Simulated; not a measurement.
# Yb2Re: a trial structure relaxed

Aim: relax a trial structure of Yb2Re and see where it ends.

Computed with an electronic-structure code (DFT PBE, scalar-relativistic, plane waves, PAW, unless a step's input says otherwise).

### Step 1. The system as given

The structure is cubic, space group Fm-3m (No. 225). The conventional cell has a = 6.192 Å, b = 6.192 Å, c = 6.192 Å, α = 90.00°, β = 90.00°, γ = 90.00°. Yb (site symmetry -43m) is surrounded by 4 Re at 2.68 Å. Re (site symmetry m-3m) has 8 Yb at 2.68 Å as nearest neighbours.

Coordinates:

```
Yb Re
1.0
     0.00000    3.09621    3.09621
     3.09621    0.00000    3.09621
     3.09621    3.09621    0.00000
Yb Re
2 1
Direct
  0.25000 0.25000 0.25000
  0.75000 0.75000 0.75000
  0.00000 0.00000 0.00000
```

The cell is invented: species swapped into a database cell of ZrO2 (Fm-3m, No. 225), with Re on the Zr sites and Yb on the O sites. Its size is a rough estimate.

### Step 2. The guess as it stands, on a coarse mesh

The input, input.yaml:

```yaml
crystal:
  lattice:
    - [0.0, 3.09621147, 3.09621147]
    - [3.09621147, 0.0, 3.09621147]
    - [3.09621147, 3.09621147, 0.0]
  atoms:
    - { symbol: Yb, position: [0.25, 0.25, 0.25] }
    - { symbol: Yb, position: [0.75, 0.75, 0.75] }
    - { symbol: Re, position: [0.0, 0.0, 0.0] }
basis:
  ecutwfc: 420
kpoints:
  mp_grid: { grid: [6, 6, 6] }
hamiltonian:
  xc: pbe
scf:
  occupations: { method: gaussian, width: 0.1 }
  lower_state_search: "off"
output:
  forces: true
  stress: true
  eigenvalues: true
```

Launch:

```bash
dft run input.yaml --threads 1 --pin off --max-ram 2048MiB --backend cpu --events-out ev --progress --plain --runs-dir out
```

Log, shortened:

```text
Warning: RAYON_NUM_THREADS=1 ignored (pool sized by the plan → 1); use --threads N
[...]
Pseudopotentials: kind: paw
Pseudopotential: Yb, paw, valence charge 24, recommended cutoff 420 eV (normal), Yb.paw
Pseudopotential: Re, paw, valence charge 15, recommended cutoff 420 eV (normal), Re.paw
Functional definition: PBE
[...]
Crystal: 3 atoms, lattice volume = 59.364 Å³
Basis set: ecut = 420 eV, 1211 PW (Γ), exchange–correlation on 60×60×60 points (8 copies of the dense FFT grid, shifted against one another)
Bands: 38, of which v1, the nominal top of the filled ones, is band 32 counted from 1 (31 counted from 0)
Symmetry: 48 space group operations
Space group: Fm-3m (ITA 225), of the structure as read, at distance tolerance 3.9e-5 Å
k-points: 16 of 216
[...]
SCF iter   1: F=—  HF=-38454.564183 eV  |F-HF|=—  |Δ(HF+E_count)|=         —  Δρ=6.49e-3  dr2=3.90e-2  ethr=1.77e-3  ⟨swp⟩=5.9  Hψ=2694  notcnv=0
[...]
SCF iter  10: F=-38454.558256 eV  HF=-38454.558256 eV  |F-HF|=6.68e-9  |Δ(HF+E_count)|=   4.35e-8  Δρ=6.41e-6  dr2=1.45e-8  ethr=1.59e-10  ⟨swp⟩=10.8  Hψ=3252  notcnv=0
[...]
SCF converged after 10 iterations
Free energy (F): -38454.558256 eV
[...]
E sigma→0 (E₀):  -38454.538660 eV
Entropy (-TS):   -0.039192 eV (-13.064 meV/atom)
Fermi energy:    18.543252 eV
[...]
--- Forces (eV/Å), atoms counted from 1 ---
  atom   1  Yb     0.00000000     0.00000000     0.00000000
  atom   2  Yb    -0.00000000    -0.00000000    -0.00000000
  atom   3  Re    -0.00000000     0.00000000     0.00000000
[...]
--- Stress (GPa, compression-positive) ---
       27.485585      -0.000000       0.000000
       -0.000000      27.485585      -0.000000
        0.000000      -0.000000      27.485585
  P = ⅓ Tr σ = 27.4856 GPa (274.856 kbar)
--- Band table (eV; the first three rows and the last of 16) ---
[...]
```

It took 2.5 s on 1 thread of Intel Xeon 6975P-C (Granite Rapids), shared host; peak memory 0.41 GiB.

The probe gives pressure 27.5 GPa, largest force 0.00 eV/Å, gap on this mesh none (metal). A guess like this is first relaxed loosely on the coarse mesh.

### Step 3. Coarse relaxation

input.yaml, as its differences from that of step 2:

```diff
@@ -22 +22,6 @@
   eigenvalues: true
+relax:
+  adjacent_minimum: "off"
+  f_tol: 0.04
+  max_steps: 70
+  cell: { stress_tol: 0.4 }
```

Launch:

```bash
dft run input.yaml --threads 1 --pin off --max-ram 2048MiB --backend cpu --events-out ev --progress --plain --runs-dir out
```

Log:

```text
Warning: RAYON_NUM_THREADS=1 ignored (pool sized by the plan → 1); use --threads N
Engine: dft, x86_64-unknown-linux-gnu
[... 4 set-up lines as earlier in the session ...]
  parameter kappa = 0.804
  parameter beta = 0.06672455060314922
  exchange = pbe_x(kappa = kappa, mu = beta*pi^2/3)
  correlation = pbe_c(beta = beta)
Crystal: 3 atoms, lattice volume = 59.364 Å³
Basis set: ecut = 420 eV, 1211 PW (Γ), exchange–correlation on 60×60×60 points (8 copies of the dense FFT grid, shifted against one another)
Bands: 38, of which v1, the nominal top of the filled ones, is band 32 counted from 1 (31 counted from 0)
[... 2 set-up lines as earlier in the session ...]
k-points: 16 of 216
Non-local potential: Yb, projectors of the file, l = 0: 3, l = 1: 2, l = 2: 2, l = 3: 3
Non-local potential: Re, projectors of the file, l = 0: 3, l = 1: 2, l = 2: 2, l = 3: 1
PAW form: soft (Blöchl's): semilocal exchange-correlation on the pseudo side does not see the compensation charge
PAW one-centre angular grid: Yb, 590 points (default); XC on 64 Gauss nodes
PAW one-centre angular grid: Re, 590 points (default); XC on 64 Gauss nodes
Initial density: superposition of atomic densities (neutral atoms: chi_scale 0, normalization atom), corrected by the library's trained network
Initial wavefunctions: pseudopotential atomic-orbital guess
Functional: x = pbe(κ = 0.804, μ = 0.2195149727645171), c = pbe(β = 0.06672455060314922)
SCF iter   1: F=—  HF=-38454.564183 eV  |F-HF|=—  |Δ(HF+E_count)|=         —  Δρ=6.49e-3  dr2=3.90e-2  ethr=1.77e-3  ⟨swp⟩=5.9  Hψ=2694  notcnv=0
preconditioner: auto → LDOS  [metal: Δε(μ)=0.021 eV  Ē_g=9.239 eV  σ=0.100 eV  W_gap=0.11  n_scr=14 (ndim 8)  ℏωp=34.4 eV  f_vac=0.017  D(μ)=7.74/eV (n_scr^D=112)  β→1.0]
SCF iter   2: F=—  HF=-38454.575126 eV  |F-HF|=—  |Δ(HF+E_count)|=   1.09e-2  Δρ=1.51e-2  dr2=9.37e-2  ethr=6.19e-5  ⟨swp⟩=2.8  Hψ=1361  notcnv=0  defer=17
SCF iter   3: F=—  HF=-38454.563631 eV  |F-HF|=—  |Δ(HF+E_count)|=   1.15e-2  Δρ=9.53e-3  dr2=4.63e-2  ethr=6.19e-5  ⟨swp⟩=2.5  Hψ=1227  notcnv=0  defer=17
SCF iter   4: F=—  HF=-38454.560655 eV  |F-HF|=—  |Δ(HF+E_count)|=   2.98e-3  Δρ=6.31e-3  dr2=1.91e-2  ethr=6.19e-5  ⟨swp⟩=1.0  Hψ=736  notcnv=0
SCF iter   5: F=—  HF=-38454.558477 eV  |F-HF|=—  |Δ(HF+E_count)|=   2.18e-3  Δρ=2.05e-3  dr2=2.13e-3  ethr=3.03e-5  ⟨swp⟩=1.1  Hψ=606  notcnv=0  defer=1
SCF iter   6: F=—  HF=-38454.558265 eV  |F-HF|=—  |Δ(HF+E_count)|=   2.11e-4  Δρ=5.17e-4  dr2=1.66e-4  ethr=3.38e-6  ⟨swp⟩=1.8  Hψ=712  notcnv=0  defer=1
SCF iter   7: F=—  HF=-38454.558247 eV  |F-HF|=—  |Δ(HF+E_count)|=   1.90e-5  Δρ=1.07e-4  dr2=5.18e-6  ethr=2.63e-7  ⟨swp⟩=2.1  Hψ=1008  notcnv=0  defer=1
SCF iter   8: F=—  HF=-38454.558256 eV  |F-HF|=—  |Δ(HF+E_count)|=   9.93e-6  Δρ=6.76e-5  dr2=2.56e-6  ethr=8.22e-9  ⟨swp⟩=2.2  Hψ=1116  notcnv=0  defer=1
SCF iter   9: F=—  HF=-38454.558256 eV  |F-HF|=—  |Δ(HF+E_count)|=   3.66e-7  Δρ=1.67e-5  dr2=2.09e-7  ethr=4.07e-9  ⟨swp⟩=2.0  Hψ=886  notcnv=0  defer=1
SCF iter  10: F=-38454.558256 eV  HF=-38454.558256 eV  |F-HF|=6.68e-9  |Δ(HF+E_count)|=   4.35e-8  Δρ=6.41e-6  dr2=1.45e-8  ethr=1.59e-10  ⟨swp⟩=10.8  Hψ=3252  notcnv=0
SCF 1 converged in 10 iterations: F = -38454.558256 eV  dr2 = 1.45e-8
relax step   1: F+E_penalty+E_count = -38454.55825602 eV  Δ(F+E_penalty+E_count) = +0.000e0 eV  max|allowed force component| = 3.084e-17 eV/Å  Δτ_max = 0.0000 Å  P = +27.486 GPa  Ω = 59.364 Å³  (10 SCF iters, dr2 threshold 1.00e-7 eV, accepted)
Crystal: 3 atoms, lattice volume = 68.476 Å³
Basis set: ecut = 420 eV, 1363 PW (Γ), exchange–correlation on 60×60×60 points (8 copies of the dense FFT grid, shifted against one another)
Initial density: handed on by an earlier stage of this run
Initial wavefunctions: those handed on with the density
SCF iter   1: F=—  HF=-38456.042724 eV  |F-HF|=—  |Δ(HF+E_count)|=         —  Δρ=8.11e-2  dr2=4.87e0  ethr=3.10e-3  ⟨swp⟩=9.3  Hψ=3578  notcnv=0
preconditioner: auto → LDOS  [metal: Δε(μ)=0.051 eV  Ē_g=9.302 eV  σ=0.100 eV  W_gap=0.28  n_scr=14 (ndim 8)  ℏωp=32.0 eV  f_vac=0.038  D(μ)=8.52/eV (n_scr^D=136)  β→1.0]
SCF iter   2: F=—  HF=-38459.003217 eV  |F-HF|=—  |Δ(HF+E_count)|=    2.96e0  Δρ=2.88e-1  dr2=4.41e1  ethr=3.10e-3  ⟨swp⟩=4.7  Hψ=1737  notcnv=0  defer=20  recentre
SCF iter   3: F=—  HF=-38455.990236 eV  |F-HF|=—  |Δ(HF+E_count)|=    3.01e0  Δρ=7.47e-2  dr2=3.55e0  ethr=3.10e-3  ⟨swp⟩=4.1  Hψ=2174  notcnv=0  defer=8
SCF iter   4: F=—  HF=-38455.616055 eV  |F-HF|=—  |Δ(HF+E_count)|=   3.74e-1  Δρ=3.48e-2  dr2=8.28e-1  ethr=3.10e-3  ⟨swp⟩=3.5  Hψ=1142  notcnv=0  defer=15
SCF iter   5: F=—  HF=-38455.552014 eV  |F-HF|=—  |Δ(HF+E_count)|=   6.40e-2  Δρ=8.01e-3  dr2=4.00e-2  ethr=1.31e-3  ⟨swp⟩=1.6  Hψ=727  notcnv=0  defer=18
SCF iter   6: F=—  HF=-38455.564178 eV  |F-HF|=—  |Δ(HF+E_count)|=   1.22e-2  Δρ=7.49e-3  dr2=2.67e-2  ethr=6.35e-5  ⟨swp⟩=3.0  Hψ=1350  notcnv=0  defer=18
SCF iter   7: F=—  HF=-38455.562208 eV  |F-HF|=—  |Δ(HF+E_count)|=   1.97e-3  Δρ=4.66e-3  dr2=1.10e-2  ethr=4.24e-5  ⟨swp⟩=1.2  Hψ=599  notcnv=0  defer=18
SCF iter   8: F=—  HF=-38455.561353 eV  |F-HF|=—  |Δ(HF+E_count)|=   8.55e-4  Δρ=2.51e-3  dr2=3.52e-3  ethr=1.75e-5  ⟨swp⟩=1.9  Hψ=738  notcnv=0  defer=18
SCF iter   9: F=—  HF=-38455.561063 eV  |F-HF|=—  |Δ(HF+E_count)|=   2.90e-4  Δρ=1.60e-4  dr2=1.79e-5  ethr=5.59e-6  ⟨swp⟩=2.2  Hψ=990  notcnv=0  defer=18
SCF iter  10: F=—  HF=-38455.561075 eV  |F-HF|=—  |Δ(HF+E_count)|=   1.14e-5  Δρ=1.32e-4  dr2=8.69e-6  ethr=2.84e-8  ⟨swp⟩=3.1  Hψ=1497  notcnv=0  defer=18
SCF iter  11: F=-38455.561073 eV  HF=-38455.561073 eV  |F-HF|=2.21e-7  |Δ(HF+E_count)|=   1.77e-6  Δρ=1.40e-5  dr2=1.83e-7  ethr=4.76e-10  ⟨swp⟩=12.0  Hψ=4395  notcnv=0
SCF 2 converged in 11 iterations: F = -38455.561073 eV  dr2 = 1.83e-7
relax step   2: F+E_penalty+E_count = -38455.56107266 eV  Δ(F+E_penalty+E_count) = -1.003e0 eV  max|allowed force component| = 1.180e-16 eV/Å  Δτ_max = 0.0000 Å  P = +9.808 GPa  Ω = 68.476 Å³  energy of the carried Pulay correction = -2.785e-3 eV  (11 SCF iters, dr2 threshold 3.00e-7 eV, accepted)
Crystal: 3 atoms, lattice volume = 74.832 Å³
Basis set: ecut = 420 eV, 1459 PW (Γ), exchange–correlation on 60×60×60 points (8 copies of the dense FFT grid, shifted against one another)
SCF iter   1: F=—  HF=-38455.964804 eV  |F-HF|=—  |Δ(HF+E_count)|=         —  Δρ=5.09e-2  dr2=2.14e0  ethr=3.10e-3  ⟨swp⟩=7.8  Hψ=3096  notcnv=0
preconditioner: auto → LDOS  [metal: Δε(μ)=0.023 eV  Ē_g=8.919 eV  σ=0.100 eV  W_gap=0.13  n_scr=14 (ndim 8)  ℏωp=30.7 eV  f_vac=0.041  D(μ)=8.51/eV (n_scr^D=112)  β→1.0]
SCF iter   2: F=—  HF=-38456.210856 eV  |F-HF|=—  |Δ(HF+E_count)|=   2.46e-1  Δρ=8.71e-2  dr2=4.27e0  ethr=3.10e-3  ⟨swp⟩=3.9  Hψ=1611  notcnv=0  defer=18  recentre
SCF iter   3: F=—  HF=-38455.986161 eV  |F-HF|=—  |Δ(HF+E_count)|=   2.25e-1  Δρ=5.16e-2  dr2=1.94e0  ethr=3.10e-3  ⟨swp⟩=3.9  Hψ=1701  notcnv=0  defer=2
SCF iter   4: F=—  HF=-38455.823412 eV  |F-HF|=—  |Δ(HF+E_count)|=   1.63e-1  Δρ=1.93e-2  dr2=3.29e-1  ethr=3.07e-3  ⟨swp⟩=1.7  Hψ=812  notcnv=0  defer=2
SCF iter   5: F=—  HF=-38455.799582 eV  |F-HF|=—  |Δ(HF+E_count)|=   2.38e-2  Δρ=8.61e-3  dr2=6.59e-2  ethr=5.22e-4  ⟨swp⟩=2.9  Hψ=1121  notcnv=0  defer=14
SCF iter   6: F=—  HF=-38455.798490 eV  |F-HF|=—  |Δ(HF+E_count)|=   1.09e-3  Δρ=1.01e-2  dr2=6.39e-2  ethr=1.05e-4  ⟨swp⟩=3.1  Hψ=1394  notcnv=0  defer=14
SCF iter   7: F=—  HF=-38455.794867 eV  |F-HF|=—  |Δ(HF+E_count)|=   3.62e-3  Δρ=2.02e-3  dr2=2.01e-3  ethr=1.01e-4  ⟨swp⟩=1.3  Hψ=741  notcnv=0  defer=17
SCF iter   8: F=—  HF=-38455.794719 eV  |F-HF|=—  |Δ(HF+E_count)|=   1.48e-4  Δρ=3.09e-4  dr2=4.87e-5  ethr=3.19e-6  ⟨swp⟩=2.5  Hψ=1182  notcnv=0  defer=17
SCF iter   9: F=—  HF=-38455.794698 eV  |F-HF|=—  |Δ(HF+E_count)|=   2.06e-5  Δρ=3.15e-4  dr2=5.70e-5  ethr=7.73e-8  ⟨swp⟩=3.1  Hψ=1375  notcnv=0  defer=17
SCF iter  10: F=—  HF=-38455.794674 eV  |F-HF|=—  |Δ(HF+E_count)|=   2.41e-5  Δρ=3.94e-4  dr2=9.67e-5  ethr=7.73e-8  ⟨swp⟩=2.3  Hψ=892  notcnv=0  defer=17
SCF iter  11: F=—  HF=-38455.794661 eV  |F-HF|=—  |Δ(HF+E_count)|=   1.30e-5  Δρ=2.36e-4  dr2=4.61e-5  ethr=7.73e-8  ⟨swp⟩=2.0  Hψ=856  notcnv=0  defer=17
SCF iter  12: F=—  HF=-38455.794659 eV  |F-HF|=—  |Δ(HF+E_count)|=   2.33e-6  Δρ=2.59e-5  dr2=4.61e-7  ethr=4.76e-10  ⟨swp⟩=11.7  Hψ=3950  notcnv=0
SCF iter  13: F=-38455.794658 eV  HF=-38455.794659 eV  |F-HF|=1.36e-7  |Δ(HF+E_count)|=   2.02e-7  Δρ=7.34e-6  dr2=2.80e-8  ethr=4.76e-10  ⟨swp⟩=7.2  Hψ=2951  notcnv=0
SCF 3 converged in 13 iterations: F = -38455.794658 eV  dr2 = 2.80e-8
relax step   3: F+E_penalty+E_count = -38455.79465837 eV  Δ(F+E_penalty+E_count) = -2.336e-1 eV  max|allowed force component| = 9.869e-17 eV/Å  Δτ_max = 0.0000 Å  P = +2.526 GPa  Ω = 74.832 Å³  energy of the carried Pulay correction = -4.505e-3 eV  (13 SCF iters, dr2 threshold 3.00e-7 eV, accepted)
[... 15 lines left out ...]
relax step   4: F+E_penalty+E_count = -38455.81489742 eV  Δ(F+E_penalty+E_count) = -2.024e-2 eV  max|allowed force component| = 3.701e-17 eV/Å  Δτ_max = 0.0000 Å  P = -0.521 GPa  Ω = 78.377 Å³  energy of the carried Pulay correction = -5.397e-3 eV  (10 SCF iters, dr2 threshold 3.00e-7 eV, accepted)
[... 12 lines left out ...]
relax step   5: F+E_penalty+E_count = -38455.81613195 eV  Δ(F+E_penalty+E_count) = -1.235e-3 eV  max|allowed force component| = 5.551e-17 eV/Å  Δτ_max = 0.0000 Å  P = +0.001 GPa  Ω = 77.722 Å³  energy of the carried Pulay correction = -5.235e-3 eV  (8 SCF iters, dr2 threshold 3.00e-7 eV, accepted)
Basis set: ecut = 420 eV, 1471 PW (Γ), exchange–correlation on 72×72×72 points (8 copies of the dense FFT grid, shifted against one another)
Initial wavefunctions: pseudopotential atomic-orbital guess (no wavefunctions were taken with the density)
iter 1 solved again at ethr=5.12e-8 eV; its pass at ethr=3.10e-3 eV (dr2=3.22e-5 eV) is discarded
SCF iter   1: F=—  HF=-38455.827760 eV  |F-HF|=—  |Δ(HF+E_count)|=         —  Δρ=5.07e-4  dr2=3.25e-5  ethr=5.12e-8  ⟨swp⟩=4.4  Hψ=4787  notcnv=0
preconditioner: auto → LDOS  [metal: Δε(μ)=0.052 eV  Ē_g=8.573 eV  σ=0.100 eV  W_gap=0.29  n_scr=26 (ndim 8)  ℏωp=30.1 eV  f_vac=0.034  D(μ)=8.36/eV (n_scr^D=112)  β→1.0]
SCF iter   2: F=—  HF=-38455.828830 eV  |F-HF|=—  |Δ(HF+E_count)|=   1.07e-3  Δρ=4.20e-3  dr2=1.40e-2  ethr=5.12e-8  ⟨swp⟩=3.0  Hψ=1396  notcnv=0  recentre
SCF iter   3: F=—  HF=-38455.827779 eV  |F-HF|=—  |Δ(HF+E_count)|=   1.05e-3  Δρ=9.15e-4  dr2=4.81e-4  ethr=5.12e-8  ⟨swp⟩=3.0  Hψ=1387  notcnv=0
SCF iter   4: F=—  HF=-38455.827788 eV  |F-HF|=—  |Δ(HF+E_count)|=   8.67e-6  Δρ=8.00e-4  dr2=4.36e-4  ethr=5.12e-8  ⟨swp⟩=1.1  Hψ=610  notcnv=0
SCF iter   5: F=—  HF=-38455.827789 eV  |F-HF|=—  |Δ(HF+E_count)|=   1.75e-6  Δρ=4.36e-4  dr2=1.95e-4  ethr=5.12e-8  ⟨swp⟩=2.5  Hψ=1014  notcnv=0
SCF iter   6: F=—  HF=-38455.827788 eV  |F-HF|=—  |Δ(HF+E_count)|=   9.18e-7  Δρ=3.73e-4  dr2=1.76e-4  ethr=5.12e-8  ⟨swp⟩=2.3  Hψ=948  notcnv=0
SCF iter   7: F=—  HF=-38455.827781 eV  |F-HF|=—  |Δ(HF+E_count)|=   7.94e-6  Δρ=4.24e-5  dr2=5.76e-7  ethr=5.12e-8  ⟨swp⟩=2.0  Hψ=938  notcnv=0
SCF iter   8: F=—  HF=-38455.827780 eV  |F-HF|=—  |Δ(HF+E_count)|=   8.97e-7  Δρ=3.49e-5  dr2=9.43e-7  ethr=9.13e-10  ⟨swp⟩=2.0  Hψ=1071  notcnv=0
SCF iter   9: F=—  HF=-38455.827780 eV  |F-HF|=—  |Δ(HF+E_count)|=   9.93e-8  Δρ=3.12e-6  dr2=4.42e-9  ethr=9.13e-10  ⟨swp⟩=1.2  Hψ=613  notcnv=0
SCF iter  10: F=—  HF=-38455.827780 eV  |F-HF|=—  |Δ(HF+E_count)|=   7.84e-9  Δρ=2.17e-6  dr2=3.55e-9  ethr=3.05e-12  ⟨swp⟩=7.6  Hψ=3396  notcnv=0
SCF iter  11: F=-38455.827780 eV  HF=-38455.827780 eV  |F-HF|=7.28e-12  |Δ(HF+E_count)|=  4.44e-10  Δρ=1.45e-7  dr2=5.64e-12  ethr=3.05e-12  ⟨swp⟩=3.8  Hψ=2674  notcnv=0
SCF 6 converged in 11 iterations: F = -38455.827780 eV  dr2 = 5.64e-12
relax step   6: F+E_penalty+E_count = -38455.82777975 eV  Δ(F+E_penalty+E_count) = -1.165e-2 eV  max|allowed force component| = 5.166e-17 eV/Å  Δτ_max = 0.0000 Å  P = +0.302 GPa  Ω = 77.722 Å³  stress off target by 3.02e-1 GPa  SCF on the basis re-selected at this cell (its energy is not comparable with the rows above)  (11 SCF iters)
basis re-selected at this cell: Δ(F+E_penalty+E_count) = -1.165e-2 eV, ΔP = +0.301 GPa vs the last step (what re-selecting the basis moved, of the pressure what is left beyond the Pulay correction that the steps carried, after the strain that the cell walked since its last selection, with what the two solves' SCF thresholds leave and, on support functions, any second-order correction that the steps lacked; it is no measure of the basis error at this ecutwfc). The dense FFT grid was sized anew with the basis: this SCF ran on 36×36×36 points, the steps before it on 30×30×30, so part of this shift can come from that change (see relax.cell in the input reference). This SCF's stress stands 3.02e-1 GPa from its target on what of the cell is left free (relax.cell.stress_tol is 4.00e-1 GPa) and its largest allowed force component is 5.17e-17 eV/Å (relax.f_tol is 4.00e-2 eV/Å): within both
SCF converged after 11 iterations
Free energy (F): -38455.827780 eV
Harris-Foulkes:  -38455.827780 eV  (|F-HF|=7.28e-12)
Internal energy: -38455.786009 eV  (E = F + TS)
E sigma→0 (E₀):  -38455.806895 eV
Entropy (-TS):   -0.041770 eV (-13.923 meV/atom)
Fermi energy:    13.545751 eV
--- Per-component energies (eV) ---
  E_band       = -60.467213
  E_kinetic    = 1266.675683
  E_local      = -13121.286255  (includes V_loc(G=0)·N_el)
  E_nonlocal   = 1116.100896
  E_hartree    = 5636.290938
  E_xc         = -736.040429
  E_vxc        = -718.222377  (∫ρ·V_xc dr)
  E_paw        = -23346.141429  (= ΣΔE_a)
  E_vpaw       = 123.683166  (= ΣTr[D̂ρ^β])
  E_aug_tail   = -0.000077  (compensation charges beyond the density's cutoff)
  E_ewald      = -9271.385336
  E_smearing   = -0.041770  (= −TS)
  E_closure    = -0.000000  (closes the sum)
  Σ components = -38455.827780   (vs F -38455.827780, Δ=0.00e0)
--- Forces (eV/Å), atoms counted from 1 ---
  atom   1  Yb    -0.00000000     0.00000000     0.00000000
  atom   2  Yb     0.00000000     0.00000000    -0.00000000
  atom   3  Re     0.00000000     0.00000000    -0.00000000
  max |Σ_I F_I| component: 3.01e-17 eV/Å
--- Stress (GPa, compression-positive) ---
        0.302026       0.000000       0.000000
        0.000000       0.302026      -0.000000
        0.000000      -0.000000       0.302026
  P = ⅓ Tr σ = 0.3020 GPa (3.020 kbar)
--- Band table (eV; the first three rows and the last of 16) ---
  k-point 0: bands = ["-64.8319", "-37.5950", "-37.5403", "-26.8006", "-26.8006", "-26.8006", "-9.9937", "-9.9937", "-9.9937", "-9.6497", "-9.6497", "-9.6497", "8.0759", "12.1732", "12.1732", "12.9653", "13.0385", "13.0385", "13.0385", "13.0405", "13.0405", "13.0405", "13.0748", "13.0748", "13.0748", "13.0848", "13.1168", "13.1168", "13.1168", "13.3027", "13.3027", "13.3027", "14.2976", "14.2976", "14.2976", "17.9977", "17.9977", "19.7827"]
  k-point 1: bands = ["-64.8319", "-37.5915", "-37.5440", "-26.8008", "-26.8008", "-26.8001", "-9.9714", "-9.9714", "-9.9695", "-9.6853", "-9.6736", "-9.6736", "8.4670", "12.2521", "12.2521", "12.7521", "12.9617", "12.9977", "12.9977", "13.0459", "13.0497", "13.0497", "13.0572", "13.0636", "13.0636", "13.0707", "13.0934", "13.0934", "13.1121", "13.3121", "13.3121", "13.3377", "14.0381", "14.6015", "14.6015", "17.9412", "17.9412", "19.7673"]
  k-point 2: bands = ["-64.8319", "-37.5818", "-37.5541", "-26.8011", "-26.8011", "-26.7990", "-9.9124", "-9.9103", "-9.9103", "-9.7643", "-9.7380", "-9.7380", "9.4908", "12.3718", "12.3929", "12.3929", "12.8481", "12.9325", "12.9325", "13.0378", "13.0378", "13.0384", "13.0569", "13.0569", "13.0602", "13.0646", "13.0715", "13.0715", "13.0989", "13.2230", "13.4117", "13.4117", "13.4436", "15.2421", "15.2421", "17.8675", "17.8675", "18.0298"]
  k-point 15: bands = ["-64.8319", "-37.5730", "-37.5633", "-26.8022", "-26.8008", "-26.7979", "-10.0866", "-10.0356", "-9.9220", "-9.7261", "-9.6147", "-9.5910", "11.3728", "11.6381", "11.7645", "12.0027", "12.6090", "12.6777", "12.9479", "12.9909", "13.0018", "13.0354", "13.0606", "13.0620", "13.0661", "13.1059", "13.1326", "13.1414", "13.1455", "13.1498", "13.5689", "13.8031", "13.8815", "15.3767", "16.1886", "16.3685", "17.1580", "17.3694"]
--- Relaxed structure (5 steps of the walk, 5 accepted, 1 SCFs on fresh bases) ---
  F+E_penalty+E_count = -38455.82777975 eV   max|allowed force component| = 5.166e-17 eV/Å   (the final SCF, on the basis selected at the relaxed cell)
  cell:  # Å, volume = 77.7224 Å³
    - [-2.2610717252875166e-34, 3.3871832801051656, 3.3871832801051656]
    - [3.3871832801051664, -3.2482992852808374e-34, 3.3871832801051656]
    - [3.3871832801051664, 3.3871832801051656, -5.1909102585123825e-34]
  atoms:
    - { symbol: Yb, position: [0.2500000000000001, 0.25, 0.24999999999999994] }
    - { symbol: Yb, position: [0.7500000000000004, 0.75, 0.75] }
    - { symbol: Re, position: [-2.964351750567096e-35, 5.512938319360666e-35, -7.391980959064399e-35] }
```

It took 11 s on 1 thread of Intel Xeon 6975P-C (Granite Rapids), shared host; peak memory 0.46 GiB.

Step by step:

| step | E - E(step 1) (eV/cell) | largest force component (eV/Å) | pressure (GPa) | volume (Å³) |
| --- | --- | --- | --- | --- |
| 1 | 0.0000 | 0.0000 | 27.49 | 59.36 |
| 2 | -1.0028 | 0.0000 | 9.81 | 68.48 |
| 3 | -1.2364 | 0.0000 | 2.53 | 74.83 |
| 4 | -1.2566 | 0.0000 | -0.52 | 78.38 |
| 5 | -1.2579 | 0.0000 | 0.00 | 77.72 |
| 6 | -1.2695 | 0.0000 | 0.30 | 77.72 |

Step 1 is the start. Step 6 repeats the geometry before it on a plane-wave basis chosen anew for that cell, so its energy need not be comparable with the rows above.

Lengths and angles in the start's conventional setting:

|  | before | after | change |
| --- | --- | --- | --- |
| a (Å) | 6.192 | 6.774 | +9.4 % |
| b (Å) | 6.192 | 6.774 | +9.4 % |
| c (Å) | 6.192 | 6.774 | +9.4 % |
| volume (Å³/atom) | 19.79 | 25.91 | +30.9 % |
| shortest distance (Å) | 2.681 | 2.933 | +9.4 % |
| space group (0.01 Å) | Fm-3m | Fm-3m | same |

The run keeps the 48 symmetry operations of the start, so it could not have lowered the symmetry.

[end of part 1 of 2]
